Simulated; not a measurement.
Working through vertical energies of changing the electron count of C₂H₆SiTe, SMILES [TeH][SiH]1CC1

With the program through its Python package.

The script reads `c2h6site.xyz`:
```text
10

Te   -1.09970    1.21450   -2.03870
Si   -0.71740    0.30270    0.20300
C     0.40960   -1.18810    0.22670
C     1.22770    0.10470    0.41400
H    -2.84090    1.34780   -1.70550
H    -1.22360    0.93850    1.43590
H     0.39470   -1.80160    1.16630
H     0.64030   -1.65270   -0.75440
H     1.76500    0.41700   -0.41770
H     1.52740    0.26590    1.47330
```

Typed at the interpreter:
```pycon
>>> import dft as az
>>> def total_energy(molecule, charge=0, unpaired=0):
...     calc = molecule.calculation().basis(gaussian="def2-SVPD").functional("HF")
...     if charge:
...         calc = calc.charge(charge)
...     if unpaired:
...         calc = calc.spin("collinear", total=unpaired)
...     return calc.run(threads=1).report["free_energy_ev"]
...
>>> c2h6site = az.Crystal.molecule_from_extxyz("c2h6site.xyz")
>>> # total-energy differences at one geometry
>>> parent = total_energy(c2h6site, 0, 0)
>>> cation = total_energy(c2h6site, 1, 1)
>>> print(f"E(N)   = {parent:.5f} eV")
E(N)   = -17277.88194 eV
>>> print(f"E(N-1) = {cation:.5f} eV  (1 unpaired)")
E(N-1) = -17270.71567 eV  (1 unpaired)
>>> print(f"vertical ionisation energy {cation - parent:.3f} eV")
vertical ionisation energy 7.166 eV
```

At this unrelaxed geometry removing an electron costs 7.17 eV.

Total energies depend on the basis set; only differences at equal settings carry meaning. The geometry is a force-field or estimated start, not a minimum of this method, and the basis set is short of its limit. All parts are taken at fixed geometry, without zero-point energy. At an unrelaxed start these energies can be a whole eV from those at the minimum, and a small affinity can change sign. def2 sets replace the cores of elements past krypton by effective core potentials. Hartree-Fock leaves correlation out, so bond, atomisation and ionisation energies come out well too low. The whole script took 17 s on 1 thread of Intel(R) Xeon(R) CPU @ 2.60GHz (Ice Lake), with other jobs on the host, peak memory 0.51 GiB.
